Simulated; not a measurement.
**CH3FOSi: rigid torsion scan from a Python script**

A script is to give a rigid torsion scan; the system is CH3FOSi. SMILES: CO[Si]F.

Computed with the Python package of the program. The levels of theory stand in the script.

## (1) Starting point

Bond lengths: C1–O2 1.384 Å, O2–Si3 1.665 Å, Si3–F4 1.517 Å, C1–H5 1.065 Å, C1–H6 1.118 Å, C1–H7 1.135 Å. Angles: C1–O2–Si3 117.6°, O2–C1–H5 115.6°, O2–C1–H6 109.0°, O2–C1–H7 108.9°, H5–C1–H6 111.0°, H5–C1–H7 108.9°, H6–C1–H7 102.6°, O2–Si3–F4 111.0°.

No structure file is read: the coordinates are typed or built in the script.

## (2) The code

Input file torsion.py:

```python
'''Energy of CH3FOSi as one group turns about a bond.'''

import dft
from ase import Atoms

atoms = Atoms(['C', 'O', 'Si', 'F', 'H', 'H', 'H'], positions=[
    (-0.3736, 0.1143, 0.6385),
    (0.9108, 0.4655, 0.2595),
    (1.4481, -0.0647, -1.2246),
    (0.372, -0.86, -1.9395),
    (-0.5728, -0.931, 0.678),
    (-0.6115, 0.6052, 1.614),
    (-1.1119, 0.6027, -0.0715),
])

# relax first, so that the scan starts from a minimum
first = (
    dft.Crystal.molecule_from_ase(atoms).calculation()
    .basis(gaussian='def2-SVP')
    .functional('pbe0')
    .relax(force_tolerance=0.02, max_steps=80)
)
atoms.positions = first.run(threads=1, backend='cpu').report['positions_ang']

start = atoms.get_dihedral(4, 0, 1, 2)
energies = {}
for turn in range(0, 360, 30):
    turned = atoms.copy()
    turned.set_dihedral(4, 0, 1, 2, start + turn, indices=[1, 2, 3])
    model = (
        dft.Crystal.molecule_from_ase(turned).calculation()
        .basis(gaussian='def2-SVP')
        .correlation('mp2')
    )
    energies[round((start + turn) % 360)] = model.run(threads=1, backend='cpu').report['free_energy_ev']
floor = min(energies.values())
print('dihedral H4-C0-O1-Si2 (deg)   E - E(min) (kJ/mol)')
for angle, e in sorted(energies.items()):
    print(f'{angle:8d} {96.485332 * (e - floor):14.3f}  ' + '#' * int(30 * (e - floor) / max(max(energies.values()) - floor, 1e-9)))
```

## (3) Launch

Launch:

```
> python torsion.py
```

The program printed:

```text
dihedral H4-C0-O1-Si2 (deg)   E - E(min) (kJ/mol)
      30          0.558  ######
      60          1.368  ###############
      90          0.606  ######
     120          0.000
     150          1.261  ##############
     180          2.648  #############################
     210          1.942  #####################
     240          1.032  ###########
     270          1.900  #####################
     300          2.668  ##############################
     330          1.330  ##############
     360          0.008
```

It took 29 s on 1 thread of Arm Neoverse V1, shared host; peak memory 0.21 GiB.

## (4) How the relaxation of run 0 went

Relaxation path:

| step | energy from step 1 (eV) | largest force component (eV/Å) |
| --- | --- | --- |
| 1 | 0.0000 | 5.3079 |
| 2 | -0.4021 | 2.9668 |
| 3 | -0.5937 | 0.5872 |
| 4 | -0.6021 | 0.3076 |
| 5 | -0.6051 | 0.0593 |
| 6 | -0.6057 | 0.0364 |
| 7 | -0.6058 | 0.0075 |

Step 1 is the start.

Before: Bond lengths: C1–O2 1.384 Å, O2–Si3 1.665 Å, Si3–F4 1.517 Å, C1–H5 1.065 Å, C1–H6 1.118 Å, C1–H7 1.135 Å. Angles: C1–O2–Si3 117.6°, O2–C1–H5 115.6°, O2–C1–H6 109.0°, O2–C1–H7 108.9°, H5–C1–H6 111.0°, H5–C1–H7 108.9°, H6–C1–H7 102.6°, O2–Si3–F4 111.0°.

After: Bond lengths: C1–O2 1.409 Å, O2–Si3 1.651 Å, Si3–F4 1.647 Å, C1–H5 1.102 Å, C1–H6 1.100 Å, C1–H7 1.102 Å. Angles: C1–O2–Si3 132.1°, O2–C1–H5 111.4°, O2–C1–H6 108.8°, O2–C1–H7 111.4°, H5–C1–H6 108.7°, H5–C1–H7 107.9°, H6–C1–H7 108.6°, O2–Si3–F4 100.7°.

Run 0 is this relaxation; the runs after it count from 1.

## (5) Run by run

One row for each of the 12 runs:

```tsv
run	turn (°)	energy from run 3 (eV)	iterations in all	CPU time (s)
1	0	0.0142	11	0.65
2	30	0.0063	15	0.69
3	60	0.0000	11	0.64
4	90	0.0131	15	0.69
5	120	0.0274	11	0.66
6	150	0.0201	11	0.65
7	180	0.0107	11	0.65
8	210	0.0197	15	0.7
9	240	0.0277	11	0.66
10	270	0.0138	11	0.65
11	300	0.0001	11	0.66
12	330	0.0058	15	0.69
```

## (6) What came out

```
              quantity     value
         runs compared        12
       range of energy  0.028 eV
lowest point, turn (°)        60
```

In words: The lowest point lies at a turn of 60°, the highest 0.028 eV (2.7 kJ/mol) above it at 240°. The grid can miss the true lowest and highest points, and the rest of the molecule is held rigid. Run 0: After 6 moves the largest shift is 0.170 Å, of atom 3 (Si). The scan is rigid and the energies are electronic, in a modest basis. With rigid groups the curve can differ much from the relaxed path, the start wasn't checked as a minimum of this torsion, and equivalent turns needn't return to the same energy. The start is relaxed with a density functional and scanned with the wavefunction method, so it isn't exactly that method's minimum.
